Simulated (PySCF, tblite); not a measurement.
# C₄H₈B₂BrF: geometry, infrared bands and NMR shifts

What infrared bands and NMR shifts should C₄H₈B₂BrF (`FB(Br)CBC1CC1`) show?

Computed with tblite 0.8.0 and PySCF 2.14.0, with density-fitted response routines of our own, on a single molecule in the gas phase. Atoms count from 0, in the outputs and in this text.

## (1) Starting geometry

16 atoms, charge 0, multiplicity 1; geometry from: force field or distance geometry start.

Bonds of the start (Å): F0–B1 1.44, B1–Br2 2.00, B1–C3 1.59, C3–B4 1.59, B4–C5 1.60, C5–C6 1.52, C6–C7 1.52, C7–C5 1.51, C3–H8 1.12, C3–H9 1.12, B4–H10 1.18, C5–H11 1.11, C6–H12 1.10, C6–H13 1.11, C7–H14 1.11, C7–H15 1.12.

## (2) Optimising the geometry with GFN2-xTB

The job: settings as JSON, then the geometry in Å.

```
{"job": {"kind": "relax", "xc": "GFN2-xTB", "basis": "xTB"}, "charge": 0, "multiplicity": 1}
F      3.114000     1.226000    -0.736600
B      2.454800    -0.048300    -0.574600
Br     2.649100    -1.452900    -1.982900
C      1.587100    -0.333300     0.723500
B      0.331300     0.633100     0.772800
C     -1.158400     0.052400     0.702000
C     -2.064200     0.709500    -0.326300
C     -1.489400    -0.671300    -0.582800
H      2.211800    -0.183300     1.639600
H      1.236400    -1.396100     0.720500
H      0.494700     1.799400     0.862300
H     -1.654700    -0.361500     1.609700
H     -1.619700     1.505400    -0.943000
H     -3.137500     0.702500    -0.053400
H     -0.720000    -0.681500    -1.378700
H     -2.242900    -1.491300    -0.463600
```

Run with:

```sh
OMP_NUM_THREADS=1 python probes_run.py task.json out
```

One launch serves the whole session: the jobs run in the order shown.

What it wrote:

```text
step      E/eV     max force
  0    -651.59613    3.390
  1    -651.93347    2.085
  2    -652.09149    3.407
  3    -652.19160    0.769
  4    -652.23242    0.340
  5    -652.25215    0.326
  6    -652.26273    0.285
  7    -652.27254    0.177
  8    -652.27689    0.143
  9    -652.28091    0.177
 10    -652.28354    0.137
 11    -652.28598    0.122
 12    -652.28868    0.115
 13    -652.29187    0.172
 14    -652.29479    0.166
 15    -652.29703    0.103
 16    -652.29900    0.104
 17    -652.30121    0.107
 18    -652.30327    0.110
 19    -652.30469    0.082
 20    -652.30563    0.087
 21    -652.30663    0.101
 22    -652.30795    0.140
 23    -652.30926    0.123
 24    -652.31023    0.083
 25    -652.31095    0.073
 26    -652.31167    0.086
 27    -652.31242    0.090
 28    -652.31307    0.071
 29    -652.31357    0.052
 30    -652.31396    0.050
 31    -652.31437    0.063
 32    -652.31488    0.073
 33    -652.31551    0.068
 34    -652.31627    0.071
 35    -652.31709    0.095
 36    -652.31786    0.088
 37    -652.31856    0.060
 38    -652.31928    0.067
 39    -652.32015    0.071
 40    -652.32109    0.084
 41    -652.32200    0.088
 42    -652.32287    0.089
 43    -652.32394    0.083
 44    -652.32526    0.095
 45    -652.32642    0.083
 46    -652.32716    0.058
 47    -652.32751    0.087
 48    -652.32782    0.075
 49    -652.32821    0.053
 50    -652.32871    0.033
 51    -652.32887    0.033
 52    -652.32904    0.033
 53    -652.32918    0.026
 54    -652.32934    0.025
 55    -652.32946    0.025
 56    -652.32955    0.022
 57    -652.32963    0.021
 58    -652.32971    0.024
 59    -652.32980    0.022
 60    -652.32989    0.025
 61    -652.32998    0.022
 62    -652.33006    0.020
 63    -652.33012    0.019
 64    -652.33017    0.017
 65    -652.33022    0.018
 66    -652.33028    0.020
 67    -652.33037    0.030
 68    -652.33047    0.033
 69    -652.33060    0.027
 70    -652.33076    0.034
 71    -652.33095    0.035
 72    -652.33115    0.037
 73    -652.33127    0.025
 74    -652.33135    0.017
 75    -652.33142    0.025
 76    -652.33151    0.029
 77    -652.33162    0.040
 78    -652.33175    0.041
 79    -652.33190    0.031
 80    -652.33207    0.032
 81    -652.33225    0.042
 82    -652.33243    0.048
 83    -652.33265    0.038
 84    -652.33294    0.047
 85    -652.33335    0.069
 86    -652.33405    0.082
 87    -652.33561    0.133
 88    -652.33785    0.160
 89    -652.34014    0.195
 90    -652.34392    0.199
 91    -652.34925    0.225
 92    -652.35349    0.287
 93    -652.36139    0.232
 94    -652.36557    0.168
 95    -652.37032    0.182
 96    -652.37776    0.176
 97    -652.38118    0.224
 98    -652.38390    0.186
 99    -652.38670    0.309
100    -652.38754    0.323
101    -652.39104    0.134
102    -652.39271    0.093
103    -652.39707    0.167
104    -652.40327    0.181
105    -652.40716    0.165
106    -652.40979    0.146
107    -652.41207    0.140
108    -652.41388    0.150
109    -652.41649    0.186
110    -652.41960    0.142
111    -652.42486    0.170
112    -652.42903    0.194
113    -652.43300    0.161
114    -652.43397    0.134
115    -652.43557    0.097
116    -652.43649    0.092
117    -652.43831    0.101
118    -652.44053    0.119
119    -652.44286    0.148
120    -652.44547    0.143
121    -652.44780    0.151
122    -652.45022    0.108
123    -652.45278    0.131
124    -652.45535    0.171
125    -652.45478    0.331
126    -652.45850    0.192
127    -652.46111    0.154
128    -652.46355    0.103
129    -652.46588    0.356
130    -652.46794    0.112
131    -652.46877    0.113
132    -652.47011    0.134
133    -652.47111    0.141
134    -652.47296    0.076
135    -652.47469    0.104
136    -652.47639    0.076
137    -652.47689    0.245
138    -652.47744    0.165
139    -652.47940    0.071
140    -652.48001    0.081
141    -652.48069    0.116
142    -652.48120    0.053
143    -652.48164    0.070
144    -652.48202    0.039
145    -652.48222    0.028
146    -652.48232    0.060
147    -652.48246    0.029
148    -652.48259    0.021
149    -652.48268    0.022
150    -652.48279    0.022
151    -652.48291    0.027
152    -652.48306    0.035
153    -652.48328    0.036
154    -652.48361    0.054
155    -652.48401    0.048
156    -652.48432    0.048
157    -652.48455    0.029
158    -652.48477    0.034
159    -652.48505    0.043
160    -652.48550    0.056
161    -652.48619    0.062
162    -652.48707    0.072
163    -652.48812    0.079
164    -652.48936    0.088
165    -652.49061    0.086
166    -652.49147    0.081
167    -652.49150    0.086
168    -652.49235    0.061
169    -652.49269    0.056
170    -652.49332    0.051
171    -652.49373    0.058
172    -652.49443    0.063
173    -652.49530    0.099
174    -652.49672    0.090
175    -652.49745    0.164
176    -652.50097    0.144
177    -652.50320    0.123
178    -652.50575    0.178
179    -652.50712    0.257
180    -652.51023    0.096
181    -652.51254    0.104
182    -652.51492    0.165
183    -652.51805    0.146
184    -652.51955    0.156
185    -652.52153    0.103
186    -652.52303    0.126
187    -652.52449    0.079
188    -652.52528    0.061
189    -652.52616    0.070
190    -652.52640    0.054
191    -652.52678    0.050
192    -652.52708    0.036
193    -652.52733    0.038
194    -652.52754    0.030
195    -652.52764    0.030
196    -652.52774    0.025
197    -652.52784    0.031
198    -652.52792    0.034
199    -652.52800    0.019
200    -652.52804    0.018
201    -652.52808    0.015
202    -652.52810    0.007
```

The steps of the relaxation: (not every step is listed)

```csv
step,energy from step 0 (eV),largest force (eV/Å)
0,0.0000,3.3901
1,-0.3373,2.0851
2,-0.4954,3.4073
3,-0.5955,0.7691
4,-0.6363,0.3399
5,-0.6560,0.3255
6,-0.6666,0.2852
7,-0.6764,0.1769
8,-0.6808,0.1428
26,-0.7155,0.0864
44,-0.7291,0.0955
62,-0.7339,0.0202
80,-0.7359,0.0315
98,-0.7878,0.1864
116,-0.8404,0.0924
134,-0.8768,0.0763
152,-0.8869,0.0354
170,-0.8972,0.0513
188,-0.9291,0.0610
197,-0.9317,0.0308
198,-0.9318,0.0341
199,-0.9319,0.0193
200,-0.9319,0.0178
201,-0.9320,0.0153
202,-0.9320,0.0067
```

Distances of close pairs at the start and the end, largest changes first:

```
  bond  before (Å)  after (Å)  change (Å)
 F0–B1       1.444      1.318      -0.125
B1–Br2       1.998      1.883      -0.115
 B4–C5       1.600      1.536      -0.064
C7–H15       1.120      1.079      -0.041
 C6–C7       1.517      1.477      -0.040
 C3–H8       1.119      1.090      -0.029
C6–H13       1.107      1.079      -0.028
C5–H11       1.114      1.086      -0.028
```

The final coordinates are the input of the step that follows.

## (3) Harmonic vibrations with GFN2-xTB

The job: settings as JSON, then the geometry in Å.

```
{"job": {"kind": "ir", "xc": "GFN2-xTB", "basis": "xTB"}, "charge": 0, "multiplicity": 1}
F      3.435026     0.156670    -0.902650
B      2.523491    -0.489819    -0.202993
Br     2.179630    -2.254387    -0.763971
C      1.729414     0.201187     0.954839
B      0.366118     0.733468     0.319816
C     -0.823230    -0.224635     0.152439
C     -2.253851     0.294805     0.211838
C     -1.699596    -0.118454    -1.093385
H      2.306515     1.023066     1.378080
H      1.501867    -0.517328     1.743772
H      0.306194     1.837032    -0.069255
H     -0.720943    -1.243446     0.514571
H     -2.393198     1.348265     0.400293
H     -2.983498    -0.337565     0.694034
H     -1.453428     0.646632    -1.813829
H     -2.028110    -1.046546    -1.535011
```

What it wrote:

```text
mode    cm-1     km/mol
  1      30.2      1.17
  2      40.1      0.53
  3      49.3      0.14
  4     129.7      1.41
  5     189.6      1.11
  6     268.8      2.33
  7     282.5      0.52
  8     303.9     17.00
  9     363.8      9.37
 10     471.7     38.39
 11     534.9     17.87
 12     713.3     65.97
 13     779.2      0.38
 14     812.4      1.25
 15     867.6      5.60
 16     871.5     16.48
 17     894.3      2.31
 18     915.9     27.38
 19     981.3     94.69
 20     985.9    165.22
 21    1050.0    148.81
 22    1059.0     36.42
 23    1066.8      1.87
 24    1090.1    130.61
 25    1099.5    174.09
 26    1115.0     15.13
 27    1162.3      1.78
 28    1168.0    135.91
 29    1256.2    374.46
 30    1267.7      3.82
 31    1365.0     66.70
 32    1435.8      0.10
 33    1463.2      7.87
 34    1482.5      6.97
 35    2633.2    115.24
 36    2980.2     24.56
 37    2999.6     14.93
 38    3025.1     48.76
 39    3089.9     10.93
 40    3092.2     29.09
 41    3094.1      1.23
 42    3112.4     54.33
```

Which atoms move in the most intense modes:

```
cm⁻¹  km/mol                               atoms
 981    94.7  C3 21 %, B4 20 %, H9 15 %, B1 13 %
 986   165.2  C5 26 %, C6 16 %, C7 15 %, B1 13 %
1050   148.8           H9 38 %, B1 21 %, H8 20 %
1090   130.6          H10 35 %, C5 14 %, B4 12 %
1100   174.1           H8 42 %, H9 23 %, C3 15 %
1168   135.9          B4 37 %, H11 18 %, H8 16 %
1256   374.5                    B1 66 %, F0 22 %
2633   115.2                            H10 92 %
```

## (4) Nuclear shieldings: PBE0/pcSseg-1

The job, as its differences from that of step 3:

```diff
@@ -1,2 +1,2 @@
-{"job": {"kind": "ir", "xc": "GFN2-xTB", "basis": "xTB"}, "charge": 0, "multiplicity": 1}
+{"job": {"kind": "nmr", "xc": "PBE0", "basis": "pcSseg-1"}, "charge": 0, "multiplicity": 1}
 F      3.435026     0.156670    -0.902650
```

Level: GIAO PBE0/pcSseg-1 NMR shielding, non-relativistic, gas phase.

What it wrote:

```text
coarse grid: 63488 points
cycle   1  E = -2879.9795944685  dE = -2.258e-01  |g| = 8.793e-01  |ddm| = 3.606e+00
cycle   2  E = -2879.9468214420  dE =  3.277e-02  |g| = 8.320e-01  |ddm| = 9.063e-01
cycle   3  E = -2880.0494105645  dE = -1.026e-01  |g| = 2.162e-01  |ddm| = 6.271e-01
cycle   4  E = -2880.0559148154  dE = -6.504e-03  |g| = 5.173e-02  |ddm| = 1.409e-01
cycle   5  E = -2880.0563800916  dE = -4.653e-04  |g| = 1.028e-02  |ddm| = 4.286e-02
cycle   6  E = -2880.0564041695  dE = -2.408e-05  |g| = 1.751e-03  |ddm| = 1.020e-02
cycle   7  E = -2880.0564047137  dE = -5.442e-07  |g| = 7.973e-04  |ddm| = 2.088e-03
final grid: 134904 points
cycle   8  E = -2880.0564636042  dE =  2.255e-08  |g| = 9.947e-04  |ddm| = 2.281e-03
cycle   9  E = -2880.0564634441  dE =  1.601e-07  |g| = 1.274e-03  |ddm| = 1.956e-03
cycle  10  E = -2880.0564638540  dE = -4.098e-07  |g| = 6.216e-05  |ddm| = 1.106e-03
cycle  11  E = -2880.0564638548  dE = -8.727e-10  |g| = 6.624e-06  |ddm| = 6.504e-05
converged SCF energy = -2880.0564638548

GIAO shielding tensors (ppm)
atom      isotropic    diamagn.    paramagn.     s11        s22        s33       span
  0 F      164.957     463.172    -298.216      6.499    105.073    383.298    376.798
  1 B       51.392     192.168    -140.777      7.172     71.506     75.498     68.326
  2 Br    2263.035    3126.027    -862.992   1686.144   2411.932   2691.027   1004.883
  3 C      145.269     258.397    -113.128     89.497    155.972    190.338    100.842
  4 B       16.968     192.615    -175.648    -57.742     -4.408    113.053    170.795
  5 C      166.523     253.154     -86.631    112.941    173.069    213.559    100.619
  6 C      173.931     253.730     -79.799    149.563    176.852    195.377     45.814
  7 C      173.507     251.876     -78.368    146.177    178.868    195.477     49.301
  8 H       29.132      29.994      -0.862     26.373     26.610     34.414      8.041
  9 H       29.030      32.413      -3.383     26.828     27.445     32.817      5.988
 10 H       25.003      31.986      -6.983     19.439     26.787     28.784      9.345
 11 H       30.457      34.344      -3.887     24.154     29.448     37.770     13.616
 12 H       30.693      31.302      -0.609     24.767     27.207     40.105     15.337
 13 H       30.463      30.605      -0.142     24.660     26.905     39.823     15.163
 14 H       30.804      31.682      -0.878     26.002     26.842     39.570     13.568
 15 H       30.574      30.922      -0.349     25.337     27.037     39.346     14.008
```

Run time: 79 s. Hardware: 1 thread of Arm Neoverse N1, shared host; peak memory 0.83 GiB.

The references, computed at this level on geometries of the same kind, shield at (ppm): 1H TMS 31.72, 13C TMS 186.9, 19F CFCl3 170.9, 11B BF3·OEt2 100.1, 79Br HBr 2622. Their shielding less the atom's gives the shift. The references are single molecules in the gas phase, so shifts against H2O, NH3, PH3, H3PO4 or CFCl3 are not on the usual liquid scales and can be off by tens of ppm. Atoms listed in one row are averaged.

```csv
atoms,environment,σ (ppm),δ (ppm),δ scaled to CDCl3
C3,sp3 CH2 bonded to 2 B,145.3,41.7,38.7
C5,three-membered-ring carbon,166.5,20.4,18.0
"C6, C7",three-membered-ring carbon,173.7,13.2,11.0
H10,hydrogen on a boron bonded to 2 C,25.00,6.71,–
"H8, H9",hydrogen on an sp3 CH2 bonded to 2 B,29.08,2.64,2.59
H11,hydrogen on a three-membered-ring carbon,30.46,1.26,1.29
"H13, H15",hydrogen on a three-membered-ring carbon,30.52,1.20,1.24
"H12, H14",hydrogen on a three-membered-ring carbon,30.75,0.97,1.02
F0,fluorine bonded to B,165.0,6.0,–
B4,"boron bonded to 2 C, H",17.0,83.1,–
B1,"boron bonded to C, Br, F",51.4,48.7,–
Br2,bromine bonded to B,2263,359,–
```

The scaled column applies a straight-line fit of computed shieldings to shifts measured in CDCl3, with any fitted terms for Cl, Br or S neighbours, and one for carbons that bear F (root-mean-square error 0.16 ppm for H, 1.9 ppm for C).

Charges from the same density, by scheme (e):

```
 atoms  Mulliken    IAO  Hirshfeld  ESP fit
    F0     -0.26  -0.29      -0.13    -0.20
    B1      0.59   0.41       0.23     0.33
   Br2     -0.23  -0.03      -0.05    -0.13
    C3     -0.63  -0.57      -0.22    -0.30
    B4      0.34   0.18       0.16     0.18
    C5     -0.46  -0.28      -0.12    -0.08
C6, C7     -0.19  -0.26      -0.07    -0.30
```

Mayer bond orders: F0–B1 1.15, B1–Br2 1.09, B1–C3 1.02, C3–B4 0.97, B4–C5 1.04, C5–C6 0.92, C6–C7 1.00, C7–C5 0.91.

Ring of atoms C5, C6, C7: NICS(0) -43.6, NICS(1) -7.7, NICS(1)zz -23.1 ppm (means of both faces).

In rings of three or four atoms NICS is ruled by the nearby σ bonds, so it says little on aromaticity.

The fields below are evaluated on a grid from the run's orbitals.

Frontier orbitals at PBE0/pcSseg-1, with the share of their density that lies nearest to each atom:

```csv
orbital,energy (eV),lies on
HOMO,-8.34,"Br2 37 %; C3, C7 about 12 % each; C6 8 %"
LUMO,-1.50,B4 36 %; B1 22 %; H10 9 %
```

ELF in a plane through or near 5 of the atoms.

Values, 10 rows by 14 columns:
```
0.00 0.00 0.00 0.00 0.00 0.00 0.00 0.00 0.00 0.00 0.00 0.00 0.00 0.00
0.00 0.00 0.00 0.00 0.00 0.00 0.00 0.00 0.00 0.00 0.00 0.00 0.00 0.00
0.00 0.00 0.00 0.06 0.48 0.02 0.01 0.02 0.00 0.03 0.05 0.00 0.00 0.00
0.00 0.00 0.00 0.94 1.00 0.45 0.28 0.26 0.02 0.97 0.99 0.15 0.00 0.00
0.00 0.00 0.00 0.07 0.68 0.71 0.27 0.52 0.35 0.71 0.81 0.09 0.00 0.00
0.00 0.00 0.14 0.38 0.19 0.70 0.28 0.85 0.73 0.82 0.74 0.13 0.00 0.00
0.00 0.00 0.03 0.25 0.69 0.53 0.03 0.26 0.60 0.91 0.66 0.03 0.00 0.00
0.00 0.00 0.16 0.69 0.53 0.82 0.50 0.00 0.24 0.99 0.97 0.01 0.00 0.00
0.00 0.00 0.15 0.71 0.84 0.74 0.34 0.00 0.00 0.04 0.01 0.00 0.00 0.00
0.00 0.00 0.00 0.06 0.18 0.09 0.00 0.00 0.00 0.00 0.00 0.00 0.00 0.00
```
The map spans 11.8 Å across and 9.8 Å up, centred on the molecule. Atoms in the plane (x, y in Å): B1 (-2.5, -0.6), B4 (-0.4, 0.8), H8 (-2.4, 1.6), H12 (2.4, 1.4), H15 (2.1, -1.7).

On the surface of density 0.002 e/bohr³ the electrostatic potential runs from -0.72 V near F0 to 1.29 V near B1.

## (5) Results

| quantity | value |
| --- | --- |
| strongest single infrared mode (GFN2-xTB) | 1256 cm⁻¹, 374 km/mol |
| zero-point energy (GFN2-xTB) | 73.8 kcal/mol |
| 13C shifts against TMS (PBE0/pcSseg-1, means over atoms taken as alike) | 41.7, 20.4, 13.2 ppm |
| 1H shifts against TMS (PBE0/pcSseg-1, means over atoms taken as alike) | 6.71, 2.64, 1.26, 1.20, 0.97 ppm |
| 19F shifts against CFCl3 (PBE0/pcSseg-1) | 6.0 ppm |
| 11B shifts against BF3·OEt2 (PBE0/pcSseg-1) | 83.1, 48.7 ppm |
| 79Br shifts against HBr (PBE0/pcSseg-1) | 359 ppm |
| surface potential, least and greatest | -0.72 V and 1.29 V |

The optimisation took 202 steps and gained 0.932 eV; among the close pairs (by a distance rule), F0–B1 changed most, from 1.444 to 1.318 Å. No mode is imaginary among the 42: a minimum at this level. The strongest single mode, at 1256 cm⁻¹, moves mainly B1. GFN2-xTB is a fitted tight-binding method: band positions and strengths are rough. Its intensities can rank the bands wrongly. At PBE0/pcSseg-1: The largest span, 1005 ppm, is at Br2, where the paramagnetic term is -863 ppm. At PBE0/pcSseg-1, counted by nearest atom on the grid, the HOMO lies on Br2 37 %; C3, C7 about 12 % each, the LUMO on B4 36 %; B1 22 %. Spin-orbit coupling is left out, which matters for shieldings and couplings at and beside the heavy atoms.
